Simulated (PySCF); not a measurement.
# B₅H₈Br: NMR shieldings, spin-spin couplings, relativistic core levels, part 2 of 2

PySCF 2.14.0. Atoms count from 0. The steps go on from the part before.

### 7 NMR shieldings: PBE0/pcJ-1 Br:dyall-v2z, spin-free

What the job is given:

```
{"job": {"kind": "hnmr", "xc": "PBE0", "basis": {"default": "pcJ-1", "Br": "dyall-v2z"}, "rel": "sf"}, "charge": 0, "multiplicity": 1}
B     -1.186540     0.550870     0.034620
B      0.348380     0.710960     1.040880
B     -0.255560    -0.786530     0.513110
B     -0.289280    -0.524340    -1.163950
B      1.247790    -0.363410    -0.157040
H     -2.317390     0.780460     0.233490
H      0.573810     1.082780     2.127660
Br    -0.768460    -2.371720     1.553140
H     -0.625660    -1.241030    -2.026230
H      2.265320    -0.940340    -0.127270
H     -0.432590     1.594970     0.406040
H      1.422430     0.897380     0.260870
H      0.936830    -0.043990    -1.420120
H     -0.919070     0.653950    -1.275170
```

Level: PBE0/pcJ-1 Br:dyall-v2z GIAO NMR shielding, spin-free X2C, Gaussian nuclei, gas phase.

Log:

```text
spin-free SCF
coarse grid: 53008 points
cycle   1  E = -2734.9111315499  dE =  9.758e-01  |g| = 4.327e-01  |ddm| = 3.037e+00
cycle   2  E = -2734.9008069713  dE =  1.032e-02  |g| = 4.357e-01  |ddm| = 1.212e+00
cycle   3  E = -2734.9572658811  dE = -5.646e-02  |g| = 1.009e-01  |ddm| = 6.654e-01
cycle   4  E = -2734.9598765906  dE = -2.611e-03  |g| = 3.149e-02  |ddm| = 1.906e-01
cycle   5  E = -2734.9601233312  dE = -2.467e-04  |g| = 1.188e-02  |ddm| = 6.595e-02
cycle   6  E = -2734.9601294598  dE = -6.129e-06  |g| = 4.853e-04  |ddm| = 4.134e-03
final grid: 112096 points
cycle   7  E = -2734.9602684643  dE = -1.828e-07  |g| = 7.002e-04  |ddm| = 3.252e-03
cycle   8  E = -2734.9602684177  dE =  4.659e-08  |g| = 5.968e-04  |ddm| = 1.337e-03
cycle   9  E = -2734.9602685065  dE = -8.877e-08  |g| = 2.080e-04  |ddm| = 9.667e-04
cycle  10  E = -2734.9602685186  dE = -1.205e-08  |g| = 4.757e-05  |ddm| = 2.398e-04
cycle  11  E = -2734.9602685189  dE = -2.938e-10  |g| = 4.190e-06  |ddm| = 3.082e-05
converged SCF energy = -2734.9602685189
check of the scalar solution
cycle   1  E = -2734.9602685188  dE = -2.735e+03  |FDS-SDF| = 4.190e-06
cycle   2  E = -2734.9602685189  dE = -4.547e-12  |FDS-SDF| = 3.595e-06
converged, E = -2734.9602685189

Field gradients (au) and densities at the nuclei (bohr^-3)
atom        Vxx        Vyy        Vzz        centre      nuclear mean
  0 B      0.0380     0.1730    -0.2110         70.748         70.747
  1 B      0.0381     0.1729    -0.2109         70.748         70.747
  2 B     -0.0548    -0.0555     0.1102         70.620         70.619
  3 B      0.0383     0.1734    -0.2117         70.748         70.747
  4 B      0.0374     0.1732    -0.2106         70.748         70.747
  5 H     -0.1115    -0.1271     0.2386          0.456          0.456
  6 H     -0.1117    -0.1273     0.2391          0.456          0.456
  7 Br    -3.0306    -3.0323     6.0629      40813.205      40753.453
  8 H     -0.1117    -0.1273     0.2390          0.456          0.456
  9 H     -0.1120    -0.1276     0.2396          0.456          0.456
 10 H      0.0513     0.0635    -0.1148          0.438          0.438
 11 H      0.0511     0.0637    -0.1148          0.438          0.438
 12 H      0.0509     0.0637    -0.1146          0.438          0.438
 13 H      0.0511     0.0632    -0.1144          0.438          0.438
without picture change
  7 Br                           6.2678                     66240.167

Core orbital energies (eV)
atom   shell        mean    spread
  7 Br 1s       -13363.845   0.000
  7 Br 2s        -1753.035   0.000
  7 Br 3s         -246.019   0.000
  7 Br 4s          -21.367   0.000
  7 Br 2p        -1544.792   0.077
  7 Br 3p         -179.639   0.268
  7 Br 3d          -69.728   0.300

Shielding tensors (ppm)
atom      isotropic    diamagn.    paramagn.     s11        s22        s33       span
  0 B       115.82      195.95      -80.13      99.43     107.65     140.39      40.96
  1 B       115.84      195.95      -80.11      99.56     107.59     140.36      40.80
  2 B       135.65      194.22      -58.57     120.11     120.21     166.65      46.53
  3 B       115.78      195.95      -80.17      99.32     107.62     140.41      41.09
  4 B       115.98      195.94      -79.96      99.76     107.78     140.39      40.63
  5 H        28.36       29.49       -1.14      24.80      24.92      35.34      10.53
  6 H        28.37       29.50       -1.14      24.82      24.93      35.34      10.52
  7 Br     3080.52     3137.70      -57.18    3054.38    3056.64    3130.54      76.16
  8 H        28.36       29.50       -1.14      24.81      24.94      35.33      10.53
  9 H        28.38       29.51       -1.14      24.83      24.94      35.36      10.53
 10 H        34.08       29.36        4.72      30.39      35.35      36.50       6.11
 11 H        34.10       29.36        4.74      30.41      35.37      36.52       6.11
 12 H        34.09       29.36        4.73      30.40      35.36      36.52       6.12
 13 H        34.05       29.35        4.71      30.36      35.32      36.48       6.11
```

Wall time 1.9 min (1 thread of Intel Xeon Platinum 8259CL at 2.50GHz, shared host); peak memory 1.4 GiB.

### 8 NMR shieldings: PBE0/pcJ-1 Br:dyall-v2z, spin-free

The job, as its differences from that of step 7:

```diff
@@ -1,2 +1,2 @@
-{"job": {"kind": "hnmr", "xc": "PBE0", "basis": {"default": "pcJ-1", "Br": "dyall-v2z"}, "rel": "sf"}, "charge": 0, "multiplicity": 1}
+{"job": {"kind": "hnmr", "xc": "PBE0", "basis": {"default": "pcJ-1", "Br": "dyall-v2z"}, "rel": "sf", "two": true}, "charge": 0, "multiplicity": 1}
 B     -1.186540     0.550870     0.034620
```

Level: PBE0/pcJ-1 Br:dyall-v2z GIAO NMR shielding, X2C without spin-orbit coupling but with the spin-dependent field terms, Gaussian nuclei, gas phase.

Log:

```text
spin-free SCF
coarse grid: 53008 points
cycle   1  E = -2734.9111315499  dE =  9.758e-01  |g| = 4.327e-01  |ddm| = 3.037e+00
cycle   2  E = -2734.9008069713  dE =  1.032e-02  |g| = 4.357e-01  |ddm| = 1.212e+00
cycle   3  E = -2734.9572658811  dE = -5.646e-02  |g| = 1.009e-01  |ddm| = 6.654e-01
cycle   4  E = -2734.9598765906  dE = -2.611e-03  |g| = 3.149e-02  |ddm| = 1.906e-01
cycle   5  E = -2734.9601233312  dE = -2.467e-04  |g| = 1.188e-02  |ddm| = 6.595e-02
cycle   6  E = -2734.9601294598  dE = -6.129e-06  |g| = 4.853e-04  |ddm| = 4.134e-03
final grid: 112096 points
cycle   7  E = -2734.9602684643  dE = -1.828e-07  |g| = 7.002e-04  |ddm| = 3.252e-03
cycle   8  E = -2734.9602684177  dE =  4.659e-08  |g| = 5.968e-04  |ddm| = 1.337e-03
cycle   9  E = -2734.9602685065  dE = -8.877e-08  |g| = 2.080e-04  |ddm| = 9.667e-04
cycle  10  E = -2734.9602685186  dE = -1.205e-08  |g| = 4.757e-05  |ddm| = 2.398e-04
cycle  11  E = -2734.9602685189  dE = -2.938e-10  |g| = 4.190e-06  |ddm| = 3.082e-05
converged SCF energy = -2734.9602685189
two-component SCF
cycle   1  E = -2734.9602685193  dE = -2.735e+03  |FDS-SDF| = 4.190e-06
cycle   2  E = -2734.9602685193  dE = -4.547e-12  |FDS-SDF| = 3.595e-06
converged, E = -2734.9602685193

Field gradients (au) and densities at the nuclei (bohr^-3)
atom        Vxx        Vyy        Vzz        centre      nuclear mean
  0 B      0.0380     0.1730    -0.2110         70.748         70.747
  1 B      0.0381     0.1729    -0.2109         70.748         70.747
  2 B     -0.0548    -0.0555     0.1102         70.620         70.619
  3 B      0.0383     0.1734    -0.2117         70.748         70.747
  4 B      0.0374     0.1732    -0.2106         70.748         70.747
  5 H     -0.1115    -0.1271     0.2386          0.456          0.456
  6 H     -0.1117    -0.1273     0.2391          0.456          0.456
  7 Br    -3.0306    -3.0323     6.0629      40813.205      40753.453
  8 H     -0.1117    -0.1273     0.2390          0.456          0.456
  9 H     -0.1120    -0.1276     0.2396          0.456          0.456
 10 H      0.0513     0.0635    -0.1148          0.438          0.438
 11 H      0.0511     0.0637    -0.1148          0.438          0.438
 12 H      0.0509     0.0637    -0.1146          0.438          0.438
 13 H      0.0511     0.0632    -0.1144          0.438          0.438
without picture change
  7 Br                           6.2678                     66240.167

Core orbital energies (eV)
atom   shell        mean    spread
  7 Br 1s       -13363.845   0.000
  7 Br 2s        -1753.035   0.000
  7 Br 3s         -246.019   0.000
  7 Br 4s          -21.367   0.000
  7 Br 2p1/2     -1544.843   0.000
  7 Br 2p3/2     -1544.766   0.000
  7 Br 3p1/2      -179.818   0.000
  7 Br 3p3/2      -179.550   0.000
  7 Br 3d3/2       -69.839   0.082
  7 Br 3d5/2       -69.653   0.218

Shielding tensors (ppm)
atom      isotropic    diamagn.    paramagn.     s11        s22        s33       span
  0 B       116.41      195.44      -79.03     100.01     108.22     141.01      41.00
  1 B       116.43      195.44      -79.02     100.13     108.17     140.98      40.85
  2 B       136.27      193.72      -57.44     120.73     120.82     167.27      46.54
  3 B       116.37      195.44      -79.07      99.90     108.19     141.03      41.13
  4 B       116.56      195.43      -78.87     100.33     108.35     141.01      40.67
  5 H        28.35       29.48       -1.14      24.79      24.91      35.33      10.54
  6 H        28.36       29.50       -1.14      24.81      24.92      35.34      10.52
  7 Br     3343.91     2985.03      358.88    3318.01    3320.27    3393.44      75.43
  8 H        28.35       29.49       -1.14      24.80      24.93      35.33      10.53
  9 H        28.37       29.51       -1.14      24.82      24.93      35.36      10.54
 10 H        34.08       29.36        4.72      30.38      35.35      36.51       6.12
 11 H        34.10       29.35        4.74      30.40      35.36      36.53       6.12
 12 H        34.09       29.35        4.73      30.39      35.35      36.52       6.13
 13 H        34.05       29.34        4.71      30.36      35.31      36.48       6.12
```

It took 3.3 min on 1 thread of Intel Xeon Platinum 8259CL at 2.50GHz, shared host; peak memory 1.7 GiB.

### 9 Spin-spin couplings: PBE0/pcJ-1 Br:dyall-v2z, spin-free

The job, as its differences from that of step 8:

```diff
@@ -1,2 +1,2 @@
-{"job": {"kind": "hnmr", "xc": "PBE0", "basis": {"default": "pcJ-1", "Br": "dyall-v2z"}, "rel": "sf", "two": true}, "charge": 0, "multiplicity": 1}
+{"job": {"kind": "hj", "xc": "PBE0", "basis": {"default": "pcJ-1", "Br": "dyall-v2z"}, "rel": "sf", "atoms": [7]}, "charge": 0, "multiplicity": 1}
 B     -1.186540     0.550870     0.034620
```

With the program's defaults for keys left out, this is: PBE0/pcJ-1 Br:dyall-v2z indirect spin-spin coupling, X2C without spin-orbit coupling, Gaussian nuclei, gas phase.

Log:

```text
spin-free SCF
coarse grid: 53008 points
cycle   1  E = -2734.9111315499  dE =  9.758e-01  |g| = 4.327e-01  |ddm| = 3.037e+00
cycle   2  E = -2734.9008069713  dE =  1.032e-02  |g| = 4.357e-01  |ddm| = 1.212e+00
cycle   3  E = -2734.9572658811  dE = -5.646e-02  |g| = 1.009e-01  |ddm| = 6.654e-01
cycle   4  E = -2734.9598765906  dE = -2.611e-03  |g| = 3.149e-02  |ddm| = 1.906e-01
cycle   5  E = -2734.9601233312  dE = -2.467e-04  |g| = 1.188e-02  |ddm| = 6.595e-02
cycle   6  E = -2734.9601294598  dE = -6.129e-06  |g| = 4.853e-04  |ddm| = 4.134e-03
final grid: 112096 points
cycle   7  E = -2734.9602684643  dE = -1.828e-07  |g| = 7.002e-04  |ddm| = 3.252e-03
cycle   8  E = -2734.9602684177  dE =  4.659e-08  |g| = 5.968e-04  |ddm| = 1.337e-03
cycle   9  E = -2734.9602685065  dE = -8.877e-08  |g| = 2.080e-04  |ddm| = 9.667e-04
cycle  10  E = -2734.9602685186  dE = -1.205e-08  |g| = 4.757e-05  |ddm| = 2.398e-04
cycle  11  E = -2734.9602685189  dE = -2.938e-10  |g| = 4.190e-06  |ddm| = 3.082e-05
converged SCF energy = -2734.9602685189
two-component SCF
cycle   1  E = -2734.9602685193  dE = -2.735e+03  |FDS-SDF| = 4.190e-06
cycle   2  E = -2734.9602685193  dE = -4.547e-12  |FDS-SDF| = 3.595e-06
converged, E = -2734.9602685193

Indirect spin-spin couplings
  i        j     bonds      J/Hz   K/1e19 T2/J   anisotropy/Hz
  7  79Br   0  11B    2        2.04        2.11        24.0
  7  79Br   1  11B    2        2.11        2.18        24.0
  7  79Br   2  11B    1     -137.06     -141.44       277.7
  7  79Br   3  11B    2        2.04        2.10        24.1
  7  79Br   4  11B    2        2.09        2.15        23.9
  7  79Br   5   1H    3        1.10        0.36        13.4
  7  79Br   6   1H    3        1.11        0.37        13.4
  7  79Br   8   1H    3        1.07        0.36        13.4
  7  79Br   9   1H    3        1.09        0.36        13.4
  7  79Br  10   1H    3        2.53        0.84        15.8
  7  79Br  11   1H    3        2.55        0.84        15.8
  7  79Br  12   1H    3        2.53        0.84        15.8
  7  79Br  13   1H    3        2.51        0.83        15.9
```

Run time: 2.8 min. Hardware: 1 thread of Intel Xeon Platinum 8259CL at 2.50GHz, shared host; peak memory 1.3 GiB.

### 10 Shieldings side by side

```csv
run,Br7,B2,B1,B3,B0,B4,H5,time
"step 2, PBE0/pcJ-1 Br:dyall-v2z, spin–orbit",3359.9,144.3,116.3,116.2,116.3,116.4,28.3,3.9 min
"step 5, PBE0/pcJ-1 Br:dyall-v2z, non-relativistic",3039.3,136.5,115.8,115.8,115.8,115.9,28.4,1.8 min
"step 7, PBE0/pcJ-1 Br:dyall-v2z, spin-free",3080.5,135.7,115.8,115.8,115.8,116.0,28.4,1.9 min
"step 8, PBE0/pcJ-1 Br:dyall-v2z, spin-free with spin-dependent field terms",3343.9,136.3,116.4,116.4,116.4,116.6,28.3,3.3 min
```

### 11 Results

The summary covers parts 1 to 2.

```
                                                                               quantity                                                             value
          energy from spin-orbit coupling (step 2, PBE0/pcJ-1 Br:dyall-v2z, spin–orbit)                                                        -0.0780 Eh
                               shieldings (step 2, PBE0/pcJ-1 Br:dyall-v2z, spin–orbit)  B0 116.3, B1 116.3, B2 144.3, B3 116.2, B4 116.4, Br7 3359.9 ppm
          energy from spin-orbit coupling (step 3, PBE0/pcJ-1 Br:dyall-v2z, spin–orbit)                                                        -0.0780 Eh
                 largest reduced coupling (step 3, PBE0/pcJ-1 Br:dyall-v2z, spin–orbit)                         Br7–B2: J = -123.3 Hz, K = -127·10¹⁹ T²/J
                 Br7 3d5/2 binding energy (step 4, PBE0/pcJ-1 Br:dyall-v2z, spin–orbit)                                            74.9 eV, 3d3/2 75.9 eV
          energy from spin-orbit coupling (step 4, PBE0/pcJ-1 Br:dyall-v2z, spin–orbit)                                                        -0.0780 Eh
                         shieldings (step 5, PBE0/pcJ-1 Br:dyall-v2z, non-relativistic)  B0 115.8, B1 115.8, B2 136.5, B3 115.8, B4 115.9, Br7 3039.3 ppm
           largest reduced coupling (step 6, PBE0/pcJ-1 Br:dyall-v2z, non-relativistic)                         Br7–B2: J = -104.7 Hz, K = -108·10¹⁹ T²/J
                                shieldings (step 7, PBE0/pcJ-1 Br:dyall-v2z, spin-free)  B0 115.8, B1 115.8, B2 135.7, B3 115.8, B4 116.0, Br7 3080.5 ppm
shieldings (step 8, PBE0/pcJ-1 Br:dyall-v2z, spin-free with spin-dependent field terms)  B0 116.4, B1 116.4, B2 136.3, B3 116.4, B4 116.6, Br7 3343.9 ppm
                  largest reduced coupling (step 9, PBE0/pcJ-1 Br:dyall-v2z, spin-free)                         Br7–B2: J = -137.1 Hz, K = -141·10¹⁹ T²/J
```

Br7 moves most between the runs, by 321 ppm; the labels say what changes from run to run.
